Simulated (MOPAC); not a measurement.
# SnNH3F (SMILES [NH2][SnH][F]): PM7-

What is the adiabatic ionisation energy of SnNH3F at PM7-? 

Program for the calculation: MOPAC 23.2.5.

9 further runs of the same task are left out: 9 set aside as unsound or not needed.

**1. Starting point**

SnNH3F: 6 atoms, total charge 0, spin state doublet. SMILES: `[NH2][SnH][F]`. All atoms were displaced at random from a relaxed shape. The run starts from this shape.

Bond lengths: N1–Sn2 2.060 Å, Sn2–F3 1.904 Å, N1–H4 0.991 Å, N1–H5 1.010 Å, Sn2–H6 1.756 Å. Angles: N1–Sn2–F3 99.1°, N1–Sn2–H6 107.5°, F3–Sn2–H6 104.4°, Sn2–N1–H4 111.1°, Sn2–N1–H5 114.8°, H4–N1–H5 110.4°.

**2. A geometry optimisation at PM7-**

File mol.mop:

```
PM7- EF DISP BONDS GNORM=0.02 DOUBLET MULLIK UHF CYCLES=300 AUX(PRECISION=9) THREADS=1
FH3NSn, PM7-

N     -0.574961 +1     0.234169 +1    -0.874096 +1
Sn     0.208917 +1    -0.532517 +1     0.870431 +1
F      2.061509 +1    -0.376829 +1     0.460917 +1
H     -0.049587 +1    -0.060245 +1    -1.660742 +1
H     -1.557040 +1     0.044637 +1    -1.016216 +1
H     -0.060543 +1     0.653677 +1     2.137480 +1
```

On the command line:

```console
$ mopac mol.mop
```

mol.out:

```text
MOPAC v23.2.5
PM7- CALCULATION RESULTS
[...]
 *  GNORM      - EXIT WHEN GRADIENT NORM DROPS BELOW 0.020
[...]
           Empirical Formula: H3 N Sn F  =     6 atoms
      MOLECULAR POINT GROUP   :   C1
[...]
 CYCLE:     1 TIME:   0.004 TIME LEFT:  2.00D  GRAD.:    72.671 HEAT: -37.73964
[...]
 CYCLE:    52 TIME:   0.000 TIME LEFT:  2.00D  GRAD.:     0.011 HEAT: -45.28652
[...]
     SCF FIELD WAS ACHIEVED
[...]
                              SUM =        -45.28652 KCAL/MOL = FINAL HEAT OF FORMATION
          TOTAL ENERGY            =       -782.17822 EV
          ELECTRONIC ENERGY       =      -1496.40163 EV
          CORE-CORE REPULSION     =        714.22341 EV
          COSMO AREA              =        103.77 SQUARE ANGSTROMS
          COSMO VOLUME            =         91.26 CUBIC ANGSTROMS
          GRADIENT NORM           =          0.01110          =       0.00453 PER ATOM
          IONIZATION POTENTIAL    =          8.795141 EV
          ALPHA SOMO LUMO (EV)    =         -8.795  2.310
          BETA  SOMO LUMO (EV)    =         -9.205  0.899
          NO. OF ALPHA ELECTRONS  =         10
          NO. OF BETA  ELECTRONS  =          9
          MOLECULAR WEIGHT        =        154.7188         POINT GROUP:  C1
[...]
                             CARTESIAN COORDINATES
   1    N       -0.697229827     0.055991842    -0.855867327
   2   Sn        0.235330590    -0.526056693     0.815195458
   3    F        2.176837684    -0.308842981     0.590669102
   4    H       -0.616145376    -0.404306298    -1.732464436
   5    H       -1.106507171     0.948320460    -1.002895558
   6    H       -0.276060524     0.393000230     2.163996727
           Empirical Formula: H3 N Sn F  =     6 atoms
      MOLECULAR POINT GROUP   :   C1
[...]
              NET ATOMIC CHARGES AND DIPOLE CONTRIBUTIONS
  ATOM NO.   TYPE          CHARGE      No. of ELECS.   s-Pop       p-Pop
    1          N          -1.037013        6.0370     1.58657     4.45044
    2         Sn           1.166800        2.8332     0.82689     2.00631
    3          F          -0.645461        7.6455     1.96656     5.67890
    4          H           0.276629        0.7234     0.72337
    5          H           0.275033        0.7250     0.72497
    6          H          -0.035987        1.0360     1.03599
 DIPOLE           X         Y         Z       TOTAL
 POINT-CHG.    -4.190    -1.622     3.000     5.402
 HYBRID         1.114     1.376    -2.324     2.921
 SUM           -3.076    -0.246     0.676     3.159
[...]
                    (S**2)  =    0.759451
[...]
 * JOB ENDED NORMALLY *
[...]
```

It took 0.16 s on 1 thread of Intel Xeon 6975P-C (Granite Rapids), shared host.

The path in brief:

| step | energy from the first frame kept (eV) | largest force (eV/Å) |
| --- | --- | --- |
| 0 | 0.0000 | 2.0045 |
| 3 | -0.1863 | 0.7796 |
| 6 | -0.2483 | 0.2175 |
| 9 | -0.2611 | 0.2314 |
| 12 | -0.2695 | 0.0533 |
| 15 | -0.2719 | 0.1476 |
| 18 | -0.2787 | 0.0771 |
| 21 | -0.2815 | 0.1326 |
| 24 | -0.2949 | 0.4280 |
| 27 | -0.3047 | 0.1256 |
| 30 | -0.3139 | 0.1519 |
| 33 | -0.3192 | 0.4708 |
| 36 | -0.3238 | 0.1508 |
| 39 | -0.3265 | 0.0910 |
| 42 | -0.3271 | 0.0319 |
| 45 | -0.3273 | 0.0054 |
| 48 | -0.3273 | 0.0040 |
| 51 | -0.3273 | 0.0003 |

After the run. Bond lengths: N1–Sn2 2.000 Å, Sn2–F3 1.966 Å, N1–H4 0.993 Å, N1–H5 0.993 Å, Sn2–H6 1.710 Å. Angles: N1–Sn2–F3 109.4°, N1–Sn2–H6 111.3°, F3–Sn2–H6 109.0°, Sn2–N1–H4 124.4°, Sn2–N1–H5 125.3°, H4–N1–H5 108.6°.

**3. The singlet cation: a structure relaxation at PM7-**

File job.mop:

```
PM7- GNORM=0.05 CHARGE=1 CYCLES=300 DISP THREADS=1 AUX(PRECISION=6)
FH3NSn

N     -0.697230 1     0.055992 1    -0.855867 1
Sn     0.235331 1    -0.526057 1     0.815195 1
F      2.176838 1    -0.308843 1     0.590669 1
H     -0.616145 1    -0.404306 1    -1.732464 1
H     -1.106507 1     0.948320 1    -1.002896 1
H     -0.276061 1     0.393000 1     2.163997 1
```

On the command line:

```console
$ mopac job.mop
```

job.out:

```text
MOPAC v23.2.5
PM7- CALCULATION RESULTS
[...]
 *  GNORM      - EXIT WHEN GRADIENT NORM DROPS BELOW 0.050
[...]
           Empirical Formula: H3 N Sn F  =     6 atoms
      MOLECULAR POINT GROUP   :   C1
[...]
 CYCLE:     1 TIME:   0.062 TIME LEFT:  2.00D  GRAD.:    76.212 HEAT:  152.8455
[...]
 CYCLE:    34 TIME:   0.000 TIME LEFT:  2.00D  GRAD.:     0.025 HEAT:  135.6556
[...]
     SCF FIELD WAS ACHIEVED
[...]
                              SUM =        135.65560 KCAL/MOL = FINAL HEAT OF FORMATION
          TOTAL ENERGY            =       -774.33182 EV
          ELECTRONIC ENERGY       =      -1485.99274 EV
          CORE-CORE REPULSION     =        711.66091 EV
          COSMO AREA              =        102.65 SQUARE ANGSTROMS
          COSMO VOLUME            =         89.93 CUBIC ANGSTROMS
          GRADIENT NORM           =          0.02468          =       0.01007 PER ATOM
          IONIZATION POTENTIAL    =         15.560532 EV
          HOMO LUMO ENERGIES (EV) =        -15.561 -5.387
          NO. OF FILLED LEVELS    =          9
          MOLECULAR WEIGHT        =        154.7188         POINT GROUP:  Cs
[...]
                             CARTESIAN COORDINATES
   1    N       -0.719203525    -0.045004212    -0.834815809
   2   Sn        0.289471792    -0.269021519     0.771124415
   3    F        2.186375605    -0.623925921     0.633042157
   4    H       -0.350777675    -0.094546918    -1.775246397
   5    H       -1.708859618     0.142713196    -0.905427994
   6    H       -0.486090424    -0.155964476     2.325109675
           Empirical Formula: H3 N Sn F  =     6 atoms
      MOLECULAR POINT GROUP   :   Cs
[...]
              NET ATOMIC CHARGES AND DIPOLE CONTRIBUTIONS
  ATOM NO.   TYPE          CHARGE      No. of ELECS.   s-Pop       p-Pop
    1          N          -0.821116        5.8211     1.55368     4.26744
    2         Sn           1.425601        2.5744     0.77130     1.80310
    3          F          -0.431030        7.4310     1.96687     5.46416
    4          H           0.318990        0.6810     0.68101
    5          H           0.314567        0.6854     0.68543
    6          H           0.192988        0.8070     0.80701
 DIPOLE           X         Y         Z       TOTAL
 POINT-CHG.    -5.242     0.936     2.489     5.877
 HYBRID         0.852    -0.107    -2.503     2.646
 SUM           -4.390     0.828    -0.015     4.467
[...]
 * JOB ENDED NORMALLY *
[...]
```

It took 0.16 s on 1 thread of Intel Xeon 6975P-C (Granite Rapids), shared host.

The path in brief:

| step | energy from the first frame kept (eV) | largest force (eV/Å) |
| --- | --- | --- |
| 0 | 0.0000 | 2.4521 |
| 2 | -0.1294 | 1.2803 |
| 4 | -0.2196 | 0.6135 |
| 6 | -0.3675 | 1.2594 |
| 8 | -0.5477 | 2.1982 |
| 10 | -0.6756 | 0.6696 |
| 12 | -0.7077 | 0.3643 |
| 14 | -0.7342 | 0.1445 |
| 16 | -0.7382 | 0.1455 |
| 18 | -0.7432 | 0.0679 |
| 20 | -0.7444 | 0.0589 |
| 22 | -0.7450 | 0.0291 |
| 24 | -0.7452 | 0.0245 |
| 26 | -0.7454 | 0.0080 |
| 28 | -0.7454 | 0.0030 |
| 30 | -0.7454 | 0.0025 |
| 32 | -0.7454 | 0.0015 |
| 33 | -0.7454 | 0.0007 |

After the run. Bond lengths: N1–Sn2 1.910 Å, Sn2–F3 1.935 Å, N1–H4 1.011 Å, N1–H5 1.010 Å, Sn2–H6 1.740 Å. Angles: N1–Sn2–F3 118.6°, N1–Sn2–H6 120.5°, F3–Sn2–H6 120.8°, Sn2–N1–H4 125.7°, Sn2–N1–H5 126.7°, H4–N1–H5 107.5°.

**4. What came out**

Level: PM7-.

```
                                                               quantity           value
                                   run 1, PM7-: total energy at the end    -28.74452 Eh
                                             run 1, PM7-: dipole moment          3.16 D
                                run 1, PM7-: HOMO energy (over α and β)        -8.79 eV
                                run 1, PM7-: LUMO energy (over α and β)         0.90 eV
                                         run 1, PM7-: heat of formation  -45.3 kcal/mol
                                                      run 1, PM7-: ⟨S²⟩           0.759
                                singlet cation: total energy at the end    -28.45617 Eh
                                            singlet cation: HOMO energy       -15.56 eV
                                            singlet cation: LUMO energy        -5.39 eV
                                          singlet cation: HOMO–LUMO gap        10.17 eV
                                      singlet cation: heat of formation  135.7 kcal/mol
adiabatic ionisation energy (to the singlet cation, no zero-point term)        7.846 eV
```

What this shows: The adiabatic ionisation energy (to the singlet cation, no zero-point term) is 7.85 eV (181 kcal/mol). The optimisation (run 1, PM7-) took 51 steps and changed the energy by -0.327 eV. Mulliken charges (run 1, PM7-) run from -1.26 on N1 to +1.27 on Sn2. The optimisation (singlet cation) took 33 steps and changed the energy by -0.745 eV.
